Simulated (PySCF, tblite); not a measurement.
# C₃H₉AlO₂Si: geometry, infrared bands and NMR shifts

What infrared bands and NMR shifts should C₃H₉AlO₂Si (`[CH3][AlH][O]/C=C\O[SiH3]`) show?

Programs: tblite 0.8.0 and PySCF 2.14.0, with density-fitted response routines of our own. Each step states its level of theory. These are calculated values for one molecule in the gas phase, unless marked as measured. Atoms are numbered from 0 throughout.

## Step 1: Starting geometry

16 atoms, charge 0, multiplicity 1; geometry from: force field or distance geometry start.

Bonds of the start (Å): C0–Al1 2.02, Al1–O2 1.87, O2–C3 1.40, C3–C4 1.33, C4–O5 1.40, O5–Si6 1.75, C0–H7 1.11, C0–H8 1.11, C0–H9 1.11, Al1–H10 1.63, C3–H11 1.09, C4–H12 1.08, Si6–H13 1.47, Si6–H14 1.46, Si6–H15 1.47.

## Step 2: Relaxing the molecule with GFN2-xTB

What the job is given:

```
{"job": {"kind": "relax", "xc": "GFN2-xTB", "basis": "xTB"}, "charge": 0, "multiplicity": 1}
C      3.466100     0.466100     0.312400
Al     2.104700    -0.535400    -0.796100
O      0.340400    -0.059700    -0.412400
C     -0.261000    -0.783300     0.617800
C     -1.355700    -0.284600     1.179000
O     -1.872800     0.930200     0.702300
Si    -3.259300     0.805100    -0.351000
H      3.072900     0.455300     1.355600
H      3.592100     1.499500    -0.074300
H      4.425300    -0.095300     0.268900
H      2.337100    -2.144200    -0.799400
H      0.159100    -1.730800     0.965400
H     -1.870200    -0.790100     1.988100
H     -4.006600    -0.359600     0.155500
H     -2.819500     0.617300    -1.727300
H     -4.060300     2.018500    -0.128400
```

Command:

```
$ OMP_NUM_THREADS=1 python probes_run.py task.json out
```

This one command runs all jobs of the session in turn.

What it wrote:

```text
step      E/eV     max force
  0    -597.74581    2.863
  1    -598.11571    2.187
  2    -598.37619    2.568
  3    -598.50366    0.902
  4    -598.54665    0.697
  5    -598.59854    0.515
  6    -598.61540    0.516
  7    -598.64380    0.560
  8    -598.66995    0.432
  9    -598.68346    0.384
 10    -598.70222    0.339
 11    -598.71730    0.356
 12    -598.73546    0.423
 13    -598.75419    0.489
 14    -598.77060    0.365
 15    -598.78424    0.285
 16    -598.80161    0.387
 17    -598.82978    0.469
 18    -598.87049    0.607
 19    -598.91351    0.722
 20    -598.95521    0.668
 21    -598.98980    0.512
 22    -599.02068    0.592
 23    -599.05049    0.453
 24    -599.07188    0.389
 25    -599.08833    0.343
 26    -599.10693    0.392
 27    -599.12432    0.363
 28    -599.14816    0.348
 29    -599.17520    0.444
 30    -599.20630    0.449
 31    -599.23770    0.344
 32    -599.26063    0.366
 33    -599.27212    0.345
 34    -599.28327    0.319
 35    -599.29369    0.261
 36    -599.30574    0.327
 37    -599.31409    0.352
 38    -599.33291    0.333
 39    -599.34482    0.326
 40    -599.35821    0.236
 41    -599.36670    0.212
 42    -599.37468    0.217
 43    -599.38267    0.198
 44    -599.38954    0.204
 45    -599.39584    0.216
 46    -599.40275    0.219
 47    -599.40995    0.215
 48    -599.41577    0.178
 49    -599.41668    0.370
 50    -599.42268    0.174
 51    -599.42464    0.120
 52    -599.42760    0.113
 53    -599.42921    0.113
 54    -599.43158    0.136
 55    -599.43427    0.152
 56    -599.43702    0.137
 57    -599.43960    0.103
 58    -599.44197    0.096
 59    -599.44361    0.141
 60    -599.44459    0.081
 61    -599.44530    0.072
 62    -599.44618    0.083
 63    -599.44743    0.137
 64    -599.44948    0.164
 65    -599.45234    0.151
 66    -599.45558    0.111
 67    -599.45825    0.094
 68    -599.46031    0.175
 69    -599.46244    0.145
 70    -599.46453    0.080
 71    -599.46530    0.058
 72    -599.46590    0.064
 73    -599.46656    0.060
 74    -599.46716    0.058
 75    -599.46756    0.050
 76    -599.46778    0.038
 77    -599.46792    0.034
 78    -599.46802    0.024
 79    -599.46810    0.024
 80    -599.46819    0.022
 81    -599.46829    0.024
 82    -599.46839    0.025
 83    -599.46850    0.025
 84    -599.46861    0.030
 85    -599.46875    0.031
 86    -599.46888    0.025
 87    -599.46898    0.024
 88    -599.46905    0.026
 89    -599.46913    0.026
 90    -599.46926    0.033
 91    -599.46951    0.046
 92    -599.46988    0.049
 93    -599.47035    0.052
 94    -599.47083    0.049
 95    -599.47139    0.082
 96    -599.47214    0.109
 97    -599.47311    0.098
 98    -599.47419    0.074
 99    -599.47529    0.089
100    -599.47671    0.116
101    -599.47931    0.195
102    -599.48332    0.330
103    -599.49093    0.473
104    -599.49804    0.545
105    -599.51811    0.394
106    -599.50737    0.699
107    -599.52802    0.751
108    -599.52911    0.687
109    -599.54698    0.633
110    -599.51035    0.856
111    -599.57885    0.637
112    -599.59132    0.390
113    -599.60705    0.340
114    -599.63743    0.493
115    -599.66056    0.649
116    -599.65739    0.909
117    -599.69840    0.427
118    -599.70670    0.344
119    -599.72235    0.228
120    -599.73717    0.234
121    -599.74674    0.356
122    -599.75309    0.265
123    -599.76004    0.214
124    -599.76853    0.283
125    -599.77516    0.255
126    -599.77951    0.215
127    -599.78415    0.270
128    -599.78838    0.208
129    -599.79244    0.123
130    -599.79591    0.168
131    -599.80035    0.216
132    -599.80663    0.176
133    -599.81296    0.189
134    -599.81549    0.175
135    -599.81882    0.142
136    -599.82039    0.095
137    -599.82191    0.085
138    -599.82315    0.081
139    -599.82439    0.080
140    -599.82566    0.075
141    -599.82668    0.067
142    -599.82745    0.059
143    -599.82810    0.050
144    -599.82871    0.058
145    -599.82932    0.061
146    -599.82988    0.051
147    -599.83036    0.046
148    -599.83078    0.045
149    -599.83130    0.053
150    -599.83198    0.063
151    -599.83276    0.074
152    -599.83356    0.065
153    -599.83444    0.059
154    -599.83547    0.065
155    -599.83648    0.067
156    -599.83749    0.065
157    -599.83845    0.072
158    -599.83937    0.077
159    -599.84071    0.105
160    -599.84255    0.117
161    -599.84428    0.092
162    -599.84523    0.076
163    -599.84609    0.100
164    -599.84702    0.085
165    -599.84868    0.072
166    -599.85033    0.066
167    -599.85222    0.088
168    -599.85368    0.071
169    -599.85426    0.076
170    -599.85547    0.070
171    -599.85639    0.073
172    -599.85704    0.063
173    -599.85752    0.052
174    -599.85854    0.059
175    -599.85958    0.065
176    -599.86045    0.054
177    -599.86107    0.052
178    -599.86140    0.047
179    -599.86168    0.058
180    -599.86196    0.042
181    -599.86242    0.036
182    -599.86277    0.059
183    -599.86350    0.085
184    -599.86414    0.069
185    -599.86463    0.046
186    -599.86488    0.037
187    -599.86505    0.038
188    -599.86521    0.039
189    -599.86540    0.040
190    -599.86564    0.038
191    -599.86596    0.047
192    -599.86629    0.043
193    -599.86656    0.060
194    -599.86676    0.051
195    -599.86692    0.035
196    -599.86706    0.022
197    -599.86716    0.017
198    -599.86721    0.021
199    -599.86726    0.018
200    -599.86731    0.020
201    -599.86737    0.027
202    -599.86746    0.034
203    -599.86759    0.035
204    -599.86777    0.032
205    -599.86797    0.029
206    -599.86813    0.024
207    -599.86823    0.030
208    -599.86824    0.021
209    -599.86833    0.017
210    -599.86835    0.011
211    -599.86837    0.013
212    -599.86839    0.013
213    -599.86843    0.014
214    -599.86850    0.019
215    -599.86865    0.024
216    -599.86891    0.034
217    -599.86928    0.047
218    -599.86965    0.050
219    -599.86994    0.040
220    -599.87007    0.036
221    -599.87012    0.019
222    -599.87017    0.011
223    -599.87021    0.015
224    -599.87023    0.010
```

Along the way: (not every step is listed)

```tsv
step	energy from step 0 (eV)	largest force (eV/Å)
0	0.0000	2.8626
1	-0.3699	2.1868
2	-0.6304	2.5683
3	-0.7578	0.9018
4	-0.8008	0.6966
5	-0.8527	0.5149
6	-0.8696	0.5161
7	-0.8980	0.5604
8	-0.9241	0.4322
29	-1.4294	0.4437
50	-1.6769	0.1741
71	-1.7195	0.0578
92	-1.7241	0.0493
113	-1.8612	0.3396
134	-2.0697	0.1754
155	-2.0907	0.0671
176	-2.1146	0.0537
197	-2.1214	0.0168
218	-2.1238	0.0497
219	-2.1241	0.0395
220	-2.1243	0.0362
221	-2.1243	0.0186
222	-2.1244	0.0106
223	-2.1244	0.0145
224	-2.1244	0.0095
```

Close pairs (by a distance rule), those that changed most:

```tsv
bond	before (Å)	after (Å)	change (Å)
Al1–O5	4.496	2.080	-2.416
Al1–O2	1.867	1.736	-0.131
O5–Si6	1.746	1.652	-0.094
Al1–H10	1.626	1.543	-0.082
O2–C3	1.395	1.335	-0.060
C0–Al1	2.021	1.993	-0.028
C0–H7	1.115	1.095	-0.020
C0–H9	1.112	1.093	-0.019
```

The end geometry stands in the next job.

## Step 3: Harmonic vibrations with GFN2-xTB

What the job is given:

```
{"job": {"kind": "ir", "xc": "GFN2-xTB", "basis": "xTB"}, "charge": 0, "multiplicity": 1}
C      2.276458     0.919867    -0.135139
Al     1.162648    -0.732646    -0.131365
O      0.880242    -1.608967     1.340502
C     -0.349485    -1.555826     1.856863
C     -1.255127    -0.782800     1.267794
O     -0.801250    -0.101913     0.139928
Si    -1.738497     0.937878    -0.737273
H      3.158573     0.827472     0.507544
H      1.771729     1.840125     0.177506
H      2.655279     1.103414    -1.144308
H      0.910567    -1.597342    -1.384393
H     -0.547747    -2.146297     2.742636
H     -2.276033    -0.638593     1.567891
H     -2.904287     0.190371    -1.209183
H     -0.806173     1.341488    -1.772728
H     -2.144496     2.012713     0.169799
```

What it wrote:

```text
mode    cm-1     km/mol
  1      55.7      0.61
  2      68.7      2.09
  3      75.9      0.38
  4     101.5      0.02
  5     133.9      0.42
  6     151.5      1.05
  7     200.3      8.24
  8     231.4     35.57
  9     292.8      2.69
 10     459.3     25.51
 11     486.6     10.65
 12     491.4     27.64
 13     566.1    110.49
 14     584.3     75.62
 15     597.2    137.48
 16     602.0     64.40
 17     633.6     43.84
 18     678.2      5.12
 19     699.5      2.05
 20     715.7    321.85
 21     737.3    228.60
 22     778.5    332.88
 23     807.9    353.74
 24     817.3      3.65
 25     874.7     83.52
 26    1046.4    289.57
 27    1114.4     40.81
 28    1210.7     99.56
 29    1271.5    105.59
 30    1325.1     12.21
 31    1470.5      1.43
 32    1475.0      0.48
 33    1674.4     89.17
 34    1784.4    295.89
 35    2263.9    345.38
 36    2280.0    139.11
 37    2385.9    221.98
 38    2922.4     41.28
 39    2931.4     41.87
 40    2951.2     33.27
 41    3033.2     25.95
 42    3132.0     21.92
```

The strongest bands and the atoms that carry them (share of the mass-weighted mode):

```tsv
cm⁻¹	km/mol	atoms
716	321.9	Al1 36 %, H10 29 %
737	228.6	H14 58 %, H13 18 %, H15 14 %
778	332.9	H15 40 %, H13 37 %, H14 13 %
808	353.7	H15 38 %, H13 37 %, H14 14 %
1046	289.6	O5 53 %, C4 26 %
1784	295.9	H10 96 %
2264	345.4	H15 66 %, H13 30 %
2386	222.0	H14 97 %
```

## Step 4: Shielding tensors: PBE0/pcSseg-1

The job, as its differences from that of step 3:

```diff
@@ -1,2 +1,2 @@
-{"job": {"kind": "ir", "xc": "GFN2-xTB", "basis": "xTB"}, "charge": 0, "multiplicity": 1}
+{"job": {"kind": "nmr", "xc": "PBE0", "basis": "pcSseg-1"}, "charge": 0, "multiplicity": 1}
 C      2.276458     0.919867    -0.135139
```

With the program's defaults for keys left out, this is: GIAO PBE0/pcSseg-1 NMR shielding, non-relativistic, gas phase.

What it wrote:

```text
coarse grid: 14264 points
cycle   1  E = -801.3571498329  dE =  8.405e-01  |g| = 8.810e-01  |ddm| = 3.589e+00
cycle   2  E = -801.0901108615  dE =  2.670e-01  |g| = 1.459e+00  |ddm| = 2.074e+00
cycle   3  E = -801.4981001014  dE = -4.080e-01  |g| = 2.032e-01  |ddm| = 1.597e+00
cycle   4  E = -801.5057734794  dE = -7.673e-03  |g| = 8.303e-02  |ddm| = 2.159e-01
cycle   5  E = -801.5070682635  dE = -1.295e-03  |g| = 2.893e-02  |ddm| = 7.781e-02
cycle   6  E = -801.5072417753  dE = -1.735e-04  |g| = 6.854e-03  |ddm| = 2.653e-02
cycle   7  E = -801.5072526533  dE = -1.088e-05  |g| = 1.002e-03  |ddm| = 6.061e-03
cycle   8  E = -801.5072528655  dE = -2.121e-07  |g| = 3.586e-04  |ddm| = 1.145e-03
final grid: 128208 points
cycle   9  E = -801.5681947656  dE = -1.523e-05  |g| = 1.204e-02  |ddm| = 1.957e-02
cycle  10  E = -801.5681593154  dE =  3.545e-05  |g| = 1.848e-02  |ddm| = 1.847e-02
cycle  11  E = -801.5682209478  dE = -6.163e-05  |g| = 1.389e-03  |ddm| = 1.244e-02
cycle  12  E = -801.5682213564  dE = -4.087e-07  |g| = 2.911e-04  |ddm| = 1.456e-03
cycle  13  E = -801.5682213700  dE = -1.362e-08  |g| = 1.547e-04  |ddm| = 3.496e-04
cycle  14  E = -801.5682213751  dE = -5.090e-09  |g| = 3.057e-05  |ddm| = 1.400e-04
cycle  15  E = -801.5682213753  dE = -2.058e-10  |g| = 6.961e-06  |ddm| = 3.149e-05
converged SCF energy = -801.5682213753

GIAO shielding tensors (ppm)
atom      isotropic    diamagn.    paramagn.     s11        s22        s33       span
  0 C      196.752     252.916     -56.164    194.331    196.224    199.702      5.372
  1 Al     404.612     797.276    -392.664    348.305    369.820    495.710    147.405
  2 O      199.142     398.270    -199.128    106.190    160.410    330.827    224.637
  3 C       36.850     248.045    -211.195    -59.096     62.319    107.327    166.423
  4 C       61.746     253.234    -191.488    -24.165    102.302    107.100    131.265
  5 O      288.988     406.206    -117.219    249.941    296.722    320.300     70.360
  6 Si     376.944     880.991    -504.047    333.802    346.600    450.431    116.629
  7 H       31.944      29.670       2.274     27.385     28.765     39.681     12.296
  8 H       32.089      32.849      -0.760     27.564     30.311     38.393     10.829
  9 H       32.118      30.710       1.408     28.114     28.868     39.374     11.259
 10 H       27.316      31.328      -4.012     24.089     24.946     32.912      8.824
 11 H       24.693      28.135      -3.442     22.268     25.339     26.471      4.202
 12 H       25.461      30.340      -4.879     23.631     24.110     28.643      5.013
 13 H       26.732      29.467      -2.735     23.461     24.788     31.948      8.487
 14 H       26.690      31.144      -4.454     22.397     27.017     30.657      8.260
 15 H       26.804      29.946      -3.142     23.685     24.834     31.893      8.208
```

Wall time 71 s (1 thread of Intel Xeon at 2.50GHz, shared host); peak memory 0.82 GiB.

Shifts follow as δ = σ(reference) − σ, with reference shieldings (ppm) from runs at the same level and on the same kind of geometry: 1H TMS 31.72, 13C TMS 186.9, 29Si TMS 349.2, 17O H2O 336.1, 27Al AlH4- 490.0. The references are single molecules in the gas phase, so shifts against H2O, NH3, PH3, H3PO4 or CFCl3 are not on the usual liquid scales and can be off by tens of ppm. Shifts against hydride references such as AlH4− lie on their own scale. Atoms listed in one row are averaged.

```tsv
atoms	environment	σ (ppm)	δ (ppm)
C3	alkene carbon bearing oxygen	36.8	150.1
C4	alkene carbon bearing oxygen	61.7	125.2
C0	methyl carbon bonded to Al	196.8	-9.8
H11	hydrogen on an alkene carbon bearing oxygen	24.69	7.02
H12	hydrogen on an alkene carbon bearing oxygen	25.46	6.26
H13, H14, H15	hydrogen on a silicon bonded to O	26.74	4.97
H10		27.32	4.40
H7, H8, H9	hydrogen on a methyl carbon bonded to Al	32.05	-0.33
Al1		404.6	85.4
O2	oxygen bonded to C, Al	199.1	136.9
O5		289.0	47.1
Si6	silicon bonded to O, 3 H	376.9	-27.8
```

Charges from the same density, by scheme (e):

```tsv
atoms	Mulliken	IAO	Hirshfeld	ESP fit
C0	-0.74	-0.81	-0.29	-0.84
Al1	1.08	1.00	0.47	1.06
O2	-0.65	-0.61	-0.28	-0.53
C3	0.22	0.07	0.02	0.12
C4	0.03	-0.11	-0.03	-0.47
O5	-0.74	-0.56	-0.14	-0.11
Si6	0.70	0.87	0.43	0.56
```

Mayer bond orders: C0–Al1 0.83, Al1–O2 0.74, O2–C3 1.07, C3–C4 1.81, C4–O5 0.79, O5–Si6 0.78.

## Step 5: What came out

| quantity | value |
| --- | --- |
| strongest single infrared mode (GFN2-xTB) | 808 cm⁻¹, 354 km/mol |
| zero-point energy (GFN2-xTB) | 65.9 kcal/mol |
| 13C shifts against TMS (PBE0/pcSseg-1) | 150.1, 125.2, -9.8 ppm |
| 1H shifts against TMS (PBE0/pcSseg-1, means over atoms taken as alike) | 7.02, 6.26, 4.97, 4.40, -0.33 ppm |
| 27Al shifts against AlH4- (PBE0/pcSseg-1) | 85.4 ppm |
| 17O shifts against H2O (PBE0/pcSseg-1) | 136.9, 47.1 ppm |
| 29Si shifts against TMS (PBE0/pcSseg-1) | -27.8 ppm |

**Reading.** Relaxing lowered the energy by 2.124 eV in 224 steps; the close pair that moved most is Al1–O5, from 4.496 to 2.080 Å. All 42 modes are real, so the xTB geometry is a minimum. The strongest single mode, at 808 cm⁻¹, moves mainly H15 and H13. GFN2-xTB is a fitted tight-binding method: band positions and strengths are rough. Its intensities can rank the bands wrongly. At PBE0/pcSseg-1: Shielding is most anisotropic at O2 (span 225 ppm, paramagnetic term -199 ppm).
